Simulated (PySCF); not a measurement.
# C₈H₉BrF+: vibronic structure

What do calculations give for the vibronic structure of C₈H₉BrF+ (`CC(C)/C(=C/Br)[c+]1cc1F`)?

Programs: PySCF 2.14.0, with routines of our own; each step states its level. All values are computed. Atoms count from 0.

## 1. The system as given

19 atoms, charge 1, multiplicity 1; geometry from: GFN2-xTB.

## 2. Vibronic structure: TDDFT PBE/def2-SVP

The job: settings as JSON, then the geometry in Å.

```
{"job": {"kind": "vib", "xc": "PBE", "basis": "def2-SVP", "tda": false}, "charge": 1, "multiplicity": 1}
C     -1.525540     0.891609    -0.804724
C     -1.100200    -0.292289     0.066399
C     -1.140883     0.068432     1.552430
C      0.290419    -0.752725    -0.327244
C      0.494492    -1.998499    -0.854621
Br     2.116628    -2.693732    -1.397015
C      1.357166     0.121029    -0.146042
C      2.742938     0.426780    -0.233568
C      1.889405     1.354150     0.263850
F      1.688666     2.510727     0.753543
H     -2.548356     1.165396    -0.562515
H     -0.897133     1.761387    -0.630727
H     -1.483753     0.634566    -1.860205
H     -1.790625    -1.120372    -0.110200
H     -0.541073     0.948740     1.768203
H     -2.165410     0.287286     1.839050
H     -0.786893    -0.757440     2.164591
H     -0.342547    -2.673384    -0.987042
H      3.732895     0.127588    -0.501624
```

Level: TDDFT PBE/def2-SVP vertical-gradient vibronic structure (displaced harmonic oscillators, Condon), gas phase.

Run with:

```console
OMP_NUM_THREADS=1 python excited_run.py task.json out
```

The driver reads the jobs from task.json and runs them one after another.

Output:

```text
final grid: 76320 points
cycle   1  E = -2982.2894576731  dE =  4.759e-01  |g| = 6.406e-01  |ddm| = 5.007e+00
cycle   2  E = -2982.0892210888  dE =  2.002e-01  |g| = 1.130e+00  |ddm| = 2.017e+00
cycle   3  E = -2982.3856038361  dE = -2.964e-01  |g| = 1.611e-01  |ddm| = 1.307e+00
cycle   4  E = -2982.3894858522  dE = -3.882e-03  |g| = 8.077e-02  |ddm| = 2.318e-01
cycle   5  E = -2982.3907368275  dE = -1.251e-03  |g| = 3.716e-02  |ddm| = 1.216e-01
cycle   6  E = -2982.3910995702  dE = -3.627e-04  |g| = 1.455e-02  |ddm| = 5.809e-02
cycle   7  E = -2982.3911550433  dE = -5.547e-05  |g| = 4.791e-03  |ddm| = 2.018e-02
cycle   8  E = -2982.3911612439  dE = -6.201e-06  |g| = 9.729e-04  |ddm| = 6.881e-03
cycle   9  E = -2982.3911614714  dE = -2.275e-07  |g| = 2.752e-04  |ddm| = 1.380e-03
cycle  10  E = -2982.3911614881  dE = -1.670e-08  |g| = 9.908e-05  |ddm| = 4.233e-04
cycle  11  E = -2982.3911614897  dE = -1.674e-09  |g| = 6.153e-05  |ddm| = 1.973e-04
cycle  12  E = -2982.3911614906  dE = -8.608e-10  |g| = 1.443e-05  |ddm| = 9.016e-05
converged SCF energy = -2982.3911614906

Singlet excitations (eV, f): 3.298 (0.0000)  3.582 (0.1040)  3.838 (0.0003)  3.996 (0.0610)  4.032 (0.0015)  4.232 (0.0466)

State S1  3.2984 eV  f = 0.00001  H-1->L 1.00
  relaxed dipole 2.311 D, largest gradient of the excitation energy 0.0521 Eh/bohr
  mode    cm-1        S   lambda/meV  Raman
   17    652.5    0.6431      52.0   0.876
   19    764.6    0.5345      50.7   1.000
   21    842.3    0.2349      24.5   0.533
   41   1499.1    0.1186      22.0   0.853
   36   1470.8    0.0939      17.1   0.650
    3     83.1    1.6091      16.6   0.036
   15    597.3    0.2077      15.4   0.237
   30   1222.3    0.0845      12.8   0.404
   14    457.3    0.1031       5.8   0.069
    5    136.5    0.2126       3.6   0.013
   29   1174.5    0.0168       2.4   0.074
   28   1141.2    0.0141       2.0   0.059
  reorganisation energy 0.2346 eV, total S 3.949, 0-0 3.0638 eV
  absorption maximum 3.258 eV, width 0.378 eV

State S2  3.5818 eV  f = 0.10402  H->L 0.71, H-3->L 0.21
  relaxed dipole 5.480 D, largest gradient of the excitation energy 0.0634 Eh/bohr
  mode    cm-1        S   lambda/meV  Raman
   29   1174.5    1.3576     197.7   1.000
   12    392.0    1.1539      56.1   0.095
   17    652.5    0.5224      42.3   0.119
   35   1422.6    0.1804      31.8   0.195
   31   1236.0    0.2014      30.9   0.164
   21    842.3    0.2456      25.7   0.093
   41   1499.1    0.1296      24.1   0.156
   10    265.6    0.7161      23.6   0.027
   40   1494.3    0.0343       6.4   0.041
   33   1305.3    0.0390       6.3   0.036
   28   1141.2    0.0402       5.7   0.028
   23    944.3    0.0428       5.0   0.020
  reorganisation energy 0.4859 eV, total S 5.092, 0-0 3.0959 eV
  absorption maximum 3.526 eV, width 0.598 eV

State S4  3.9957 eV  f = 0.06102  H-3->L 0.67, H->L 0.19
  relaxed dipole 5.848 D, largest gradient of the excitation energy 0.0461 Eh/bohr
  mode    cm-1        S   lambda/meV  Raman
   29   1174.5    0.4852      70.7   1.000
   17    652.5    0.6181      50.0   0.393
   40   1494.3    0.1829      33.9   0.610
   23    944.3    0.2513      29.4   0.335
   26   1025.3    0.2166      27.5   0.340
   31   1236.0    0.1660      25.4   0.379
   12    392.0    0.3747      18.2   0.086
   10    265.6    0.5300      17.5   0.056
   46   3049.1    0.0354      13.4   0.491
   19    764.6    0.1283      12.2   0.112
   41   1499.1    0.0636      11.8   0.214
   48   3051.4    0.0303      11.5   0.421
  reorganisation energy 0.3873 eV, total S 3.796, 0-0 3.6083 eV
  absorption maximum 3.916 eV, width 0.542 eV

State T1  2.3627 eV  f = 0.00000  H->L 0.99
  relaxed dipole 1.915 D, largest gradient of the excitation energy 0.0512 Eh/bohr
  mode    cm-1        S   lambda/meV  Raman
   36   1470.8    0.2464      44.9   1.000
   17    652.5    0.4567      36.9   0.365
   21    842.3    0.2474      25.8   0.329
   12    392.0    0.3808      18.5   0.110
   41   1499.1    0.0756      14.0   0.319
   29   1174.5    0.0640       9.3   0.166
    9    236.4    0.2342       6.9   0.025
   31   1236.0    0.0435       6.7   0.125
   35   1422.6    0.0369       6.5   0.140
    3     83.1    0.6225       6.4   0.008
   22    922.7    0.0520       5.9   0.083
   26   1025.3    0.0446       5.7   0.088
  reorganisation energy 0.2038 eV, total S 2.734, 0-0 2.1589 eV
  absorption maximum 2.345 eV, width 0.380 eV
```

Wall time 82 s (1 thread of Arm Neoverse V1, shared host); peak memory 1.2 GiB.

## 3. Vibronic structure: wB97X-V/def2-SVP

The job, as its differences from that of step 2:

```diff
@@ -1,2 +1,2 @@
-{"job": {"kind": "vib", "xc": "PBE", "basis": "def2-SVP", "tda": false}, "charge": 1, "multiplicity": 1}
+{"job": {"kind": "vib", "xc": "wB97X-V", "basis": "def2-SVP", "tda": false, "fwhm_ev": 0.08, "scf": {"max_cycle": 97}, "maxiter": 30}, "charge": 1, "multiplicity": 1}
 C     -1.525540     0.891609    -0.804724
```

Method: wB97X-V/def2-SVP.

Output:

```text
NotImplementedError: excited-state gradients for meta-GGA or non-local functionals
```

Wall time 5.7 min (1 thread of Arm Neoverse V1, shared host); peak memory 1.7 GiB.

**What went wrong.** The remedy is to take a GGA or a hybrid, or another code.

## 4. Results

| quantity | value |
| --- | --- |
| S1: vertical, reorganisation, 0-0, total S (step 2, TDDFT PBE/def2-SVP, modes from GFN2-xTB) | 3.30, 0.23, 3.06 eV; 3.9 |
| S2: vertical, reorganisation, 0-0, total S (step 2, TDDFT PBE/def2-SVP, modes from GFN2-xTB) | 3.58, 0.49, 3.10 eV; 5.1 |
| S4: vertical, reorganisation, 0-0, total S (step 2, TDDFT PBE/def2-SVP, modes from GFN2-xTB) | 4.00, 0.39, 3.61 eV; 3.8 |
| runs | 1 failed, 0 ended on unsound input |

**Reading.** Some states lie very close, so their order is unsure. The states and response functions leave spin-orbit coupling out, which matters at and beside the heavy atoms. The vibronic model keeps the ground-state modes (from xTB) and shifts them along the gradient alone, so it can miss much of the relaxation that a full optimisation finds.
